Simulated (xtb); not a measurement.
# C2H9AlO2SSi ((OMe)2Al-S-SiH3): GFN1-xTB

Aim: ionisation and attachment energies of C2H9AlO2SSi ((OMe)2Al-S-SiH3). 

The calculation is run with xtb 6.7.1.

4 further runs of the same task are left out: 4 set aside as unsound or not needed.

## 1. Starting point

The species is C2H9AlO2SSi (16 atoms), meant as a singlet with charge 0. The shape was relaxed beforehand at GFN2-xTB.

Bond lengths: Al1–O2 1.645 Å, O2–C3 1.398 Å, Al1–O4 1.654 Å, O4–C5 1.397 Å, Al1–S6 2.191 Å, S6–Si7 2.158 Å, C3–H8 1.093 Å, C3–H9 1.093 Å, C3–H10 1.092 Å, C5–H11 1.092 Å, C5–H12 1.093 Å, C5–H13 1.093 Å, Si7–H14 1.459 Å, Si7–H15 1.456 Å, Si7–H16 1.460 Å. Some angles: Al1–O2–C3 174.5°, O2–Al1–O4 127.0°, O2–Al1–S6 118.8°, O4–Al1–S6 114.2°, Al1–O4–C5 167.6°, Al1–S6–Si7 100.6°, O2–C3–H8 109.8°, O2–C3–H9 109.8°, O2–C3–H10 110.1°, O4–C5–H11 110.7°.

## 2. Charged excitations at GFN1-xTB

start.xyz

```xyz
16

Al     0.452261    -0.138411     0.345895
O      1.425993    -1.362917     0.853006
C      2.319835    -2.311835     1.356883
O     -0.798767    -0.243243    -0.730720
C     -1.778311    -0.623776    -1.650966
S      0.789666     1.875901     1.138116
Si    -0.764153     2.971139     0.115763
H      1.790157    -3.007888     2.011568
H      2.769391    -2.870854     0.532531
H      3.110173    -1.818201     1.926479
H     -1.709464    -1.691552    -1.869628
H     -2.768976    -0.408744    -1.241895
H     -1.646591    -0.062451    -2.579729
H     -0.565871     2.913068    -1.329023
H     -0.545687     4.316450     0.629349
H     -2.079656     2.463294     0.492370
```

Run with:

```
$ xtb start.xyz --vipea --acc 1 -c 0 --gfn 2 | tee xtb.out
```

Output:

```text
* xtb version 6.7.1
[...]
          :  # basis functions                  64          :
[...]
          :  # electrons                        42          :
[...]
          :  Hamiltonian                  GFN1-xTB          :
[...]
          :  net charge                          0          :
          :  unpaired electrons                  0          :
[...]
   *** convergence criteria satisfied after 11 iterations ***
[...]
         ::                     SUMMARY                     ::
         :::::::::::::::::::::::::::::::::::::::::::::::::::::
         :: total energy             -25.516346538697 Eh    ::
         :: gradient norm              0.053198584638 Eh/a0 ::
         :: HOMO-LUMO gap              4.302293047704 eV    ::
         ::.................................................::
         :: SCC energy               -25.700100343848 Eh    ::
         :: -> electrostatic           0.096522357249 Eh    ::
         :: repulsion energy           0.189910723090 Eh    ::
         :: dispersion energy         -0.006156917940 Eh    ::
         :: halogen bond corr.         0.000000000000 Eh    ::
         :: add. restraining           0.000000000000 Eh    ::
         :: total charge               0.000000000000 e     ::
         :::::::::::::::::::::::::::::::::::::::::::::::::::::
[...]
        22        1.0000           -0.0745688              -2.0291 (HOMO)
        23                         -0.0281103              -0.7649 (LUMO)
[...]
     #   Z sym  total        # sym  WBO       # sym  WBO       # sym  WBO
 ---------------------------------------------------------------------------
     1  13 Al   3.101 --     2 O    0.984     4 O    0.956     6 S    0.867
                             7 Si   0.199
     2   8 O    2.071 --     1 Al   0.984     3 C    0.972
     3   6 C    3.959 --     8 H    0.984    10 H    0.984     9 H    0.984
                             2 O    0.972
     4   8 O    2.089 --     5 C    0.975     1 Al   0.956
     5   6 C    3.964 --    12 H    0.984    13 H    0.984    11 H    0.983
                             4 O    0.975
     6  16 S    2.491 --     7 Si   1.519     1 Al   0.867
     7  14 Si   4.600 --     6 S    1.519    15 H    0.944    16 H    0.935
                            14 H    0.935     1 Al   0.199
     8   1 H    1.021 --     3 C    0.984
     9   1 H    1.022 --     3 C    0.984
[...]
          | TOTAL ENERGY              -25.685548830430 Eh   |
          | GRADIENT NORM               0.131704500387 Eh/α |
          | HOMO-LUMO GAP               1.264201186349 eV   |
           -------------------------------------------------
[...]
```

Standard error:

```text
normal termination of xtb
```

Wall time 0.25 s (1 thread of Intel Xeon at 2.50GHz (Skylake/Cascade Lake), shared host).

## 3. Results

At GFN1-xTB:

| quantity | value |
| --- | --- |
| total energy | -25.51635 Eh |
| dispersion energy | -16.16 kJ/mol |
| vertical ionisation energy (program's own) | 9.25 eV |
| vertical electron affinity (program's own) | -0.24 eV |
